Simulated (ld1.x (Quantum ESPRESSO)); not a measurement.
**A TM potential for tellurium, from input to tests**

Task: generate the file, and judge it by its errors in other configurations, its logarithmic derivatives, its ghosts and its cutoff.

The numbers are computed with ld1.x (Quantum ESPRESSO) 7.5 (PBE, scalar-relativistic, spin-unpolarised reference atom).

## Step 1: Settings

Typed settings, in words:

| Item | Value |
| --- | --- |
| element | tellurium (Te, Z = 52) |
| type | norm-conserving Troullier–Martins (Kleinman–Bylander form) |
| frozen core | [Kr] 4d10 |
| valence charge | 6 |
| reference configuration | 5s2 5p3 (charge +1) |
| partial waves | 5s (bound): rc 1.55 bohr; 5p (bound): rc 2.10 bohr; 5d channel at 0.15 Ry: rc 1.75 bohr |
| local potential | all-electron potential smoothed inside 1.95 bohr (lloc = -1) |
| core correction | not asked for |

The outer shells as boxes (Hund's rule for the drawing; the calculation is spin-unpolarised):

```
[Kr] core
4d [↑↓][↑↓][↑↓][↑↓][↑↓]
5s [↑↓]
5p [↑ ][↑ ][↑ ]
```

The nodes and maxima of the atom's own shells, from an earlier all-electron run, set the scale for the radii.

All-electron outer shells of the reference configuration (PBE, scalar-relativistic, ld1.x):

```csv
shell,level (eV),outermost node (bohr),outermost maximum (bohr)
4d,-50.68,0.36,0.81
5s,-23.44,0.91,1.77
5p,-13.68,1.00,2.11
5d,-3.76,1.25,3.62
```

## Step 2: The generation run

File Te.in:

```
 &input
   title='Te', zed=52., rel=1, dft='PBE', iswitch=3,
   config='[Kr] 4d10 5s2 5p3 5d-2',
   nld=3, rlderiv=2.30, eminld=-4.0, emaxld=5.0, deld=0.02
 /
 &inputp
   pseudotype=2, tm=.true., lloc=-1, rcloc=1.95,
   nlcc=.false.,
   file_pseudopw='Te.UPF', file_wfcaegen='ae.wfc', file_wfcncgen='nc.wfc', file_beta='beta', file_chi='chi'
 /
3
5S  1  0   2.00   0.00  1.55  1.55  0.0
5P  2  1   3.00   0.00  2.10  2.10  0.0
5D  3  2  -2.00   0.15  1.75  1.75  0.0
 &test
   configts(1)='5s2 5p3'
 /
```

Started as:

```console
$ ld1.x < Te.in > Te.out
```

The output, Te.out (without the banner and most projector matrices):

```text
     Program LD1 v.7.5
     --------------------------- All-electron run ----------------------------

     Te
     scalar relativistic calculation

     atomic number is 52.00
     dft =PBE   lsd =0 sic =0 latt =0  beta=0.20 tr2=1.0E-14
     Exchange-correlation= PBE
                           (   1   4   3   4   0   0   0)
     mesh =1245 r(mesh) =  99.36066 a.u. xmin = -7.00 dx = 0.01250
     1 Ry =  13.60569312 eV, c = 137.03599908

     n l     nl                  e(Ry)          e(Ha)          e(eV)
     1 0     1S 1( 2.00)     -2325.3839     -1162.6919    -31638.4591
     2 0     2S 1( 2.00)      -357.1633      -178.5816     -4859.4538
     2 1     2P 1( 6.00)      -320.6826      -160.3413     -4363.1094
     3 0     3S 1( 2.00)       -71.6120       -35.8060      -974.3303
     3 1     3P 1( 6.00)       -59.7547       -29.8774      -813.0047
     4 0     4S 1( 2.00)       -12.7477        -6.3738      -173.4413
     4 1     4P 1( 6.00)        -9.0740        -4.5370      -123.4586
     3 2     3D 1(10.00)       -41.8315       -20.9157      -569.1459
     4 2     4D 1(10.00)        -3.7247        -1.8623       -50.6768
     5 0     5S 1( 2.00)        -1.7230        -0.8615       -23.4427
     5 1     5P 1( 3.00)        -1.0056        -0.5028       -13.6825

     final scf error:  4.4E-15 reached in  23 iterations

     Etot =  -13588.254684 Ry,   -6794.127342 Ha, -184877.623306 eV

     Ekin =   14237.474408 Ry,    7118.737204 Ha,  193710.707636 eV
     Encl =  -32837.559561 Ry,  -16418.779781 Ha, -446777.758296 eV
     Eh   =    5362.341150 Ry,    2681.170575 Ha,   72958.368114 eV
     Exc  =    -350.510681 Ry,    -175.255340 Ha,   -4768.940760 eV

     normalization and overlap integrals

     s(1S/1S) =  1.000000  <r> =   0.0278  <r2> =    0.0010  r(max) =   0.0178
     s(2S/2S) =  1.000000  <r> =   0.1198  <r2> =    0.0169  r(max) =   0.1014
     s(2P/2P) =  1.000000  <r> =   0.1048  <r2> =    0.0134  r(max) =   0.0810
     s(3S/3S) =  1.000000  <r> =   0.3221  <r2> =    0.1186  r(max) =   0.2934
     s(3P/3P) =  1.000000  <r> =   0.3202  <r2> =    0.1189  r(max) =   0.2861
     s(4S/4S) =  1.000000  <r> =   0.7646  <r2> =    0.6607  r(max) =   0.7038
     s(4P/4P) =  1.000000  <r> =   0.8210  <r2> =    0.7686  r(max) =   0.7399
     s(3D/3D) =  1.000000  <r> =   0.2968  <r2> =    0.1043  r(max) =   0.2372
     s(4D/4D) =  1.000000  <r> =   0.9704  <r2> =    1.1066  r(max) =   0.8076
     s(5S/5S) =  1.000000  <r> =   2.0317  <r2> =    4.6626  r(max) =   1.7749
     s(5P/5P) =  1.000000  <r> =   2.4821  <r2> =    7.0276  r(max) =   2.1144

     ------------------------ End of All-electron run ------------------------

     --------------------- Generating NC pseudopotential ---------------------

      Generating local potential from pseudized AE potential:
      Matching radius rcloc =   1.9500

      Local pseudo, rcloc= 1.962 Estimated cut-off energy=     6.22 Ry

      Wfc   5S  rcut= 1.566  Using Troullier-Martins method

      Wfc   5P  rcut= 2.114  Using Troullier-Martins method

      Wfc   5D  rcut= 1.731  Using Troullier-Martins method

     ------------------- End of pseudopotential generation -------------------

     [... the all-electron block is printed once more ...]


     Computing logarithmic derivative in   2.29338
     Computing logarithmic derivative in   2.29338
     Computing the partial wave expansion
     R is outside the sphere for l=    0 j= 0.00
     R is outside the sphere for l=    1 j= 0.00
     R is outside the sphere for l=    2 j= 0.00

     ---------------------- Testing the pseudopotential ----------------------

     Te
     scalar relativistic calculation

     atomic number is 52.00   valence charge is  6.00
     dft =PBE   lsd =0 sic =0 latt =0  beta=0.20 tr2=1.0E-14
     mesh =1245 r(mesh) =  99.36066 xmin = -7.00 dx = 0.01250

     n l     nl             e AE (Ry)        e PS (Ry)    De AE-PS (Ry)
     1 0     5S   1( 2.00)       -1.72300       -1.72301        0.00000
     2 1     5P   1( 3.00)       -1.00564       -1.00565        0.00000

     eps = 1.7E-15  iter =  6

     Etot =  -13588.254684 Ry,   -6794.127342 Ha, -184877.623306 eV
     Etotps =   -15.398055 Ry,      -7.699028 Ha,    -209.501214 eV

     Ekin =       4.174200 Ry,       2.087100 Ha,      56.792877 eV
     Encl =     -29.631219 Ry,     -14.815610 Ha,    -403.153275 eV
     Ehrt =       9.763688 Ry,       4.881844 Ha,     132.841744 eV
     Ecxc =      -2.845346 Ry,      -1.422673 Ha,     -38.712907 eV
     Epseu=       3.140623 Ry,       1.570311 Ha,      42.730346 eV

     ---------------------- End of pseudopotential test ----------------------
```

It took 1.7 s on 1 thread of Neoverse-V2, shared host. This counts the later configuration tests of the new file too.

Partial waves on a coarse radial grid (AE all-electron, PS pseudo):

```
r (bohr)    5s AE   5s PS    5p AE   5p PS
   0.105  -0.1348  0.0318  -0.0576  0.0025
   0.210   0.2476  0.0637   0.2067  0.0100
   0.315   0.1551  0.0958   0.1217  0.0226
   0.420  -0.1538  0.1282  -0.1053  0.0407
   0.525  -0.3666  0.1615  -0.2769  0.0646
   0.630  -0.4069  0.1970  -0.3370  0.0947
   0.735  -0.3102  0.2366  -0.2998  0.1314
   0.840  -0.1374  0.2829  -0.1998  0.1751
   0.945   0.0611  0.3393  -0.0685  0.2256
   1.050   0.2529  0.4081   0.0712  0.2825
   1.155   0.4206  0.4895   0.2054  0.3444
   1.260   0.5571  0.5786   0.3261  0.4094
   1.365   0.6613  0.6647   0.4300  0.4746
   1.470   0.7351  0.7352   0.5158  0.5368
   1.575   0.7824  0.7824   0.5843  0.5925
   1.680   0.8075  0.8075   0.6367  0.6392
   1.785   0.8142  0.8142   0.6747  0.6752
   1.890   0.8063  0.8063   0.6999  0.7000
   1.995   0.7870  0.7870   0.7140  0.7140
   2.100   0.7591  0.7591   0.7186  0.7186
   2.205   0.7250  0.7250   0.7154  0.7154
   2.310   0.6868  0.6868   0.7056  0.7056
   2.415   0.6458  0.6458   0.6904  0.6904
   2.520   0.6037  0.6037   0.6710  0.6710
   2.625   0.5612  0.5612   0.6484  0.6484
   2.730   0.5193  0.5193   0.6233  0.6233
```

## Step 3: Transferability test

File Te.test.in:

```
 &input
   title='Te', zed=52., rel=1, dft='PBE', iswitch=2,
   config='[Kr] 4d10 5s2 5p3 5d-2'
 /
 &test
   file_pseudo='Te.UPF', nconf=8,
   configts(1)='5s2 5p3',
   configts(2)='5s2 5p4',
   configts(3)='5s2 5p2',
   configts(4)='5s2 5p1',
   configts(5)='5s2 5p0',
   configts(6)='5s0 5p6',
   configts(7)='5s2 5p3.5',
   configts(8)='5s2 5p4.3'
 /
```

Started as:

```console
$ ld1.x < Te.test.in > Te.test.out
```

Te.test.out, the pseudopotential blocks:

```text
     ---------------------- Testing the pseudopotential ----------------------

     Te
     scalar relativistic calculation

     atomic number is 52.00   valence charge is  6.00
     dft =PBE   lsd =0 sic =0 latt =0  beta=0.20 tr2=1.0E-14
     mesh =1245 r(mesh) =  99.36066 xmin = -7.00 dx = 0.01250

     n l     nl             e AE (Ry)        e PS (Ry)    De AE-PS (Ry)
     1 0     5S   1( 2.00)       -1.72300       -1.72301        0.00000
     2 1     5P   1( 3.00)       -1.00564       -1.00565        0.00000

     eps = 5.3E-15  iter =  4

     Etot =  -13588.254684 Ry,   -6794.127342 Ha, -184877.623306 eV
     Etotps =   -15.398055 Ry,      -7.699028 Ha,    -209.501218 eV

     Ekin =       4.174199 Ry,       2.087100 Ha,      56.792875 eV
     Encl =     -29.631219 Ry,     -14.815610 Ha,    -403.153278 eV
     Ehrt =       9.763688 Ry,       4.881844 Ha,     132.841745 eV
     Ecxc =      -2.845346 Ry,      -1.422673 Ha,     -38.712908 eV
     Epseu=       3.140623 Ry,       1.570311 Ha,      42.730347 eV

     ---------------------- End of pseudopotential test ----------------------

     ---------------------- Testing the pseudopotential ----------------------

     Te
     scalar relativistic calculation

     atomic number is 52.00   valence charge is  6.00
     dft =PBE   lsd =0 sic =0 latt =0  beta=0.20 tr2=1.0E-14
     mesh =1245 r(mesh) =  99.36066 xmin = -7.00 dx = 0.01250

     n l     nl             e AE (Ry)        e PS (Ry)    De AE-PS (Ry)
     1 0     5S   1( 2.00)       -1.11044       -1.11090        0.00046
     2 1     5P   1( 4.00)       -0.43754       -0.43795        0.00040

     eps = 8.0E-15  iter = 41

     Etot =  -13588.969734 Ry,   -6794.484867 Ha, -184887.352059 eV
     Etotps =   -16.113525 Ry,      -8.056762 Ha,    -219.235672 eV
     dEtot_ae =      -0.715050 Ry
     dEtot_ps =      -0.715469 Ry,   Delta E=       0.000419 Ry

     Ekin =       4.581201 Ry,       2.290600 Ha,      62.330412 eV
     Encl =     -33.591084 Ry,     -16.795542 Ha,    -457.029975 eV
     Ehrt =      13.123071 Ry,       6.561536 Ha,     178.548483 eV
     Ecxc =      -3.362220 Ry,      -1.681110 Ha,     -45.745336 eV
     Epseu=       3.135507 Ry,       1.567753 Ha,      42.660744 eV

     ---------------------- End of pseudopotential test ----------------------

     ---------------------- Testing the pseudopotential ----------------------

     Te
     scalar relativistic calculation

     atomic number is 52.00   valence charge is  6.00
     dft =PBE   lsd =0 sic =0 latt =0  beta=0.20 tr2=1.0E-14
     mesh =1245 r(mesh) =  99.36066 xmin = -7.00 dx = 0.01250

     n l     nl             e AE (Ry)        e PS (Ry)    De AE-PS (Ry)
     1 0     5S   1( 2.00)       -2.40445       -2.40344       -0.00100
     2 1     5P   1( 2.00)       -1.63930       -1.63809       -0.00121

     eps = 2.8E-15  iter = 17

     Etot =  -13586.937253 Ry,   -6793.468626 Ha, -184859.698745 eV
     Etotps =   -14.080773 Ry,      -7.040387 Ha,    -191.578682 eV
     dEtot_ae =       1.317431 Ry
     dEtot_ps =       1.317282 Ry,   Delta E=       0.000149 Ry

     Ekin =       3.528619 Ry,       1.764310 Ha,      48.009312 eV
     Encl =     -25.086539 Ry,     -12.543269 Ha,    -341.319745 eV
     Ehrt =       6.655138 Ry,       3.327569 Ha,      90.547770 eV
     Ecxc =      -2.267870 Ry,      -1.133935 Ha,     -30.855945 eV
     Epseu=       3.089878 Ry,       1.544939 Ha,      42.039926 eV

     ---------------------- End of pseudopotential test ----------------------

     ---------------------- Testing the pseudopotential ----------------------

     Te
     scalar relativistic calculation

     atomic number is 52.00   valence charge is  6.00
     dft =PBE   lsd =0 sic =0 latt =0  beta=0.20 tr2=1.0E-14
     mesh =1245 r(mesh) =  99.36066 xmin = -7.00 dx = 0.01250

     n l     nl             e AE (Ry)        e PS (Ry)    De AE-PS (Ry)
     1 0     5S   1( 2.00)       -3.13782       -3.13391       -0.00391
     2 1     5P   1( 1.00)       -2.32305       -2.31802       -0.00503  !

     eps = 8.2E-15  iter = 23

     Etot =  -13584.960316 Ry,   -6792.480158 Ha, -184832.801151 eV
     Etotps =   -12.106038 Ry,      -6.053019 Ha,    -164.711033 eV
     dEtot_ae =       3.294368 Ry
     dEtot_ps =       3.292018 Ry,   Delta E=       0.002350 Ry

     Ekin =       2.659794 Ry,       1.329897 Ha,      36.188335 eV
     Encl =     -20.059278 Ry,     -10.029639 Ha,    -272.920381 eV
     Ehrt =       4.000441 Ry,       2.000220 Ha,      54.428767 eV
     Ecxc =      -1.665459 Ry,      -0.832729 Ha,     -22.659723 eV
     Epseu=       2.958465 Ry,       1.479233 Ha,      40.251968 eV

     ---------------------- End of pseudopotential test ----------------------

     ---------------------- Testing the pseudopotential ----------------------

     Te
     scalar relativistic calculation

     atomic number is 52.00   valence charge is  6.00
     dft =PBE   lsd =0 sic =0 latt =0  beta=0.20 tr2=1.0E-14
     mesh =1245 r(mesh) =  99.36066 xmin = -7.00 dx = 0.01250

     n l     nl             e AE (Ry)        e PS (Ry)    De AE-PS (Ry)
     1 0     5S   1( 2.00)       -3.91293       -3.89765       -0.01528  !
     2 1     5P   1( 0.00)       -3.04765       -3.02762       -0.02002  !

     eps = 2.7E-15  iter = 15

     Etot =  -13582.278844 Ry,   -6791.139422 Ha, -184796.317860 eV
     Etotps =    -9.434621 Ry,      -4.717310 Ha,    -128.364556 eV
     dEtot_ae =       5.975840 Ry
     dEtot_ps =       5.963435 Ry,   Delta E=       0.012405 Ry

     Ekin =       1.582273 Ry,       0.791136 Ha,      21.527917 eV
     Encl =     -14.657526 Ry,      -7.328763 Ha,    -199.425806 eV
     Ehrt =       1.946687 Ry,       0.973344 Ha,      26.486026 eV
     Ecxc =      -1.072636 Ry,      -0.536318 Ha,     -14.593959 eV
     Epseu=       2.766582 Ry,       1.383291 Ha,      37.641266 eV

     ---------------------- End of pseudopotential test ----------------------

     ---------------------- Testing the pseudopotential ----------------------

     Te
     scalar relativistic calculation

     atomic number is 52.00   valence charge is  6.00
     dft =PBE   lsd =0 sic =0 latt =0  beta=0.20 tr2=1.0E-14
     mesh =1245 r(mesh) =  99.36066 xmin = -7.00 dx = 0.01250

     n l     nl             e AE (Ry)        e PS (Ry)    De AE-PS (Ry)
     1 0     5S   1( 0.00)       -1.21726       -1.21523       -0.00203
     2 1     5P   1( 6.00)       -0.51619       -0.51569       -0.00050

     eps = 1.1E-16  iter =  9

     Etot =  -13587.595200 Ry,   -6793.797600 Ha, -184868.650577 eV
     Etotps =   -14.740834 Ry,      -7.370417 Ha,    -200.559257 eV
     dEtot_ae =       0.659483 Ry
     dEtot_ps =       0.657222 Ry,   Delta E=       0.002261 Ry

     Ekin =       5.258830 Ry,       2.629415 Ha,      71.550024 eV
     Encl =     -31.947900 Ry,     -15.973950 Ha,    -434.673319 eV
     Ehrt =      12.597696 Ry,       6.298848 Ha,     171.400382 eV
     Ecxc =      -3.251600 Ry,      -1.625800 Ha,     -44.240270 eV
     Epseu=       2.602141 Ry,       1.301070 Ha,      35.403925 eV

     ---------------------- End of pseudopotential test ----------------------

     ---------------------- Testing the pseudopotential ----------------------

     Te
     scalar relativistic calculation

     atomic number is 52.00   valence charge is  6.00
     dft =PBE   lsd =0 sic =0 latt =0  beta=0.20 tr2=1.0E-14
     mesh =1245 r(mesh) =  99.36066 xmin = -7.00 dx = 0.01250

     n l     nl             e AE (Ry)        e PS (Ry)    De AE-PS (Ry)
     1 0     5S   1( 2.00)       -1.40661       -1.40688        0.00027
     2 1     5P   1( 3.50)       -0.71205       -0.71231        0.00026

     eps = 8.3E-15  iter = 25

     Etot =  -13588.683276 Ry,   -6794.341638 Ha, -184883.454598 eV
     Etotps =   -15.826826 Ry,      -7.913413 Ha,    -215.334937 eV
     dEtot_ae =      -0.428592 Ry
     dEtot_ps =      -0.428770 Ry,   Delta E=       0.000178 Ry

     Ekin =       4.408451 Ry,       2.204226 Ha,      59.980032 eV
     Encl =     -31.693386 Ry,     -15.846693 Ha,    -431.210489 eV
     Ehrt =      11.428691 Ry,       5.714345 Ha,     155.495259 eV
     Ecxc =      -3.113999 Ry,      -1.556999 Ha,     -42.368112 eV
     Epseu=       3.143417 Ry,       1.571709 Ha,      42.768374 eV

     ---------------------- End of pseudopotential test ----------------------

     ---------------------- Testing the pseudopotential ----------------------

     Te
     scalar relativistic calculation

     atomic number is 52.00   valence charge is  6.00
     dft =PBE   lsd =0 sic =0 latt =0  beta=0.20 tr2=1.0E-14
     mesh =1245 r(mesh) =  99.36066 xmin = -7.00 dx = 0.01250

     n l     nl             e AE (Ry)        e PS (Ry)    De AE-PS (Ry)
     1 0     5S   1( 2.00)       -0.94445       -0.94499        0.00054
     2 1     5P   1( 4.30)       -0.28375       -0.28420        0.00045

     eps = 1.1E-15  iter = 24

     Etot =  -13589.077671 Ry,   -6794.538835 Ha, -184888.820609 eV
     Etotps =   -16.221621 Ry,      -8.110810 Ha,    -220.706393 eV
     dEtot_ae =      -0.822987 Ry
     dEtot_ps =      -0.823565 Ry,   Delta E=       0.000579 Ry

     Ekin =       4.654740 Ry,       2.327370 Ha,      63.330962 eV
     Encl =     -34.638404 Ry,     -17.319202 Ha,    -471.279499 eV
     Ehrt =      14.133731 Ry,       7.066866 Ha,     192.299208 eV
     Ecxc =      -3.498381 Ry,      -1.749190 Ha,     -47.597897 eV
     Epseu=       3.126694 Ry,       1.563347 Ha,      42.540833 eV

     ---------------------- End of pseudopotential test ----------------------
```

Excitation and ionisation energies from 5s2 5p3, with the error of the potential. The frozen-core shift comes from a second all-electron run, not shown, with the core orbitals held at their reference shape; it is that run's ΔE less the relaxed one.

```tsv
valence configuration	charge	ΔE all-electron (eV)	error AE − PS (meV)	frozen-core shift (meV)
5s2 5p4	0	-9.729	+5.7	+2.4
5s2 5p2	+2	17.925	+2.0	+18
5s2 5p1	+3	44.822	+32	+94
5s2 5p0	+4	81.305	+169	+294
5s0 5p6	0	8.973	+31	+16
5s2 5p3.5	+0.5	-5.831	+2.4	+0.3
5s2 5p4.3	-0.3	-11.197	+7.9	+3.6
```

## Step 4: Scattering by logarithmic derivatives

Taken from the files of the generation run. The phase is arctan(r·u′/u) with u = r·R, unwrapped, with energies in Ry. A pole is an energy at which the radial function vanishes at the test radius. The pseudo phase is shifted by a multiple of π to meet the all-electron one at the reference energy. Levels narrower than the energy grid can be missing from the poles. The last column is the largest difference on the grid between −1 and +1 Ry.

```tsv
channel	radius (bohr)	reference (Ry)	poles AE	poles PS	window around the reference with phases within 0.05 rad (Ry)	largest difference near zero (rad)
s	2.29	-1.72	0.15	-0.29, 0.92	below -0.3	3.065
p	2.29	-1.01	1.73	1.37	below 1.8	0.021
d	2.29	0.15	-3.64, 4.48	2.76	-2.9 to 0.7	0.063
```

Phases (rad) along the scan:

```
E (Ry)    s AE    s PS    p AE    p PS
 -4.00   1.208   1.204   1.276   1.272
 -3.52   1.129   1.124   1.238   1.234
 -3.04   0.985   0.976   1.185   1.180
 -2.56   0.644   0.632   1.100   1.095
 -2.08  -0.231  -0.237   0.950   0.944
 -1.60  -1.022  -1.023   0.625   0.620
 -1.12  -1.321  -1.328  -0.110  -0.111
 -0.64  -1.456  -1.478  -0.873  -0.876
 -0.16  -1.534  -1.622  -1.217  -1.226
  0.32  -1.588  -4.522  -1.377  -1.391
  0.80  -1.631  -4.696  -1.468  -1.488
  1.28  -1.668  -4.750  -1.528  -1.558
  1.76  -1.705  -4.789  -1.573  -1.620
  2.24  -1.745  -4.824  -1.610  -1.688
  2.72  -1.792  -4.860  -1.643  -1.795
  3.20  -1.853  -4.900  -1.676  -2.100
  3.68  -1.941  -4.950  -1.710  -3.835
  4.16  -2.086  -5.018  -1.750  -4.472
  4.64  -2.372  -5.122  -1.799  -4.611
```

## Step 5: Cutoff and ghost test in a Bessel basis

A separate test, outside the generator: the pseudo-atom's Hamiltonian at the reference potential is diagonalised in spherical Bessel functions j_l(qr) that vanish at 20 bohr, with q² up to the cutoff.

All-electron valence levels (Ry): 5s -1.7230, 5p -1.0056. The lowest levels of each channel (Ry) by cutoff; the last column sums, over occupied levels, occupation times the distance from the level at 400 Ry. A positive value at high cutoff is not a bound level.

```
cutoff (Ry)     s #1     p #1      d #1     f #1  Σ f·Δε (mRy)
          8  -1.6695  -0.9894   -0.8883  -0.0577         156.2
         15  -1.7030  -1.0041   -1.2296  -0.0578          45.2
         25  -1.7113  -1.0052   -1.2755  -0.0578          25.1
         35  -1.7195  -1.0057   -1.6925  -0.0578           7.3
         45  -1.7199  -1.0057   -2.9216  -0.0578           6.5
         60  -1.7222  -1.0057   -6.4711  -0.0578           1.9
         70  -1.7226  -1.0057   -8.7489  -0.0578           1.0
         90  -1.7228  -1.0057  -12.2869  -0.0578           0.7
        400  -1.7231  -1.0057  -14.8162  -0.0578           0.0
```

The sum stays within 10 mRy from 35 Ry and within 1 mRy from 70 Ry. The sum leaves out empty levels, which can need more. Ghost test: ghost state, bound below the all-electron valence or empty levels of the same l: d at -201.6 eV.

## Step 6: Results

| quantity | value |
| --- | --- |
| cutoffs for 10 and 1 mRy, occupied levels | 35 Ry and 70 Ry |
| bound ghosts | d at -201.58 eV |
| largest test error (AE − PS) | +169 meV, for 5s2 5p0 |
| largest phase difference near zero energy, channels read | 3.065 rad |

In words: It has a bound ghost (d), a state that the atom doesn't have, and that rules the file out. The worst unpolarised test, 5s2 5p0, is off by 169 meV on 81.3 eV; by total energies transferability rates as fair for so large an energy. That test lies far up in energy; among those under 40 eV, nearer to bonding, the largest error is 31 meV. The potential is soft on the atom at that tolerance: the looser tolerance needs 35 Ry. The slowest occupied level is 5s: taken alone it needs 60 Ry to come within 1 mRy, against 18 Ry for 5p. Near zero energy the largest phase difference among the channels read is 3.07 rad, in the s channel. A step near π is an extra or missing state, not a misfit of shape. 
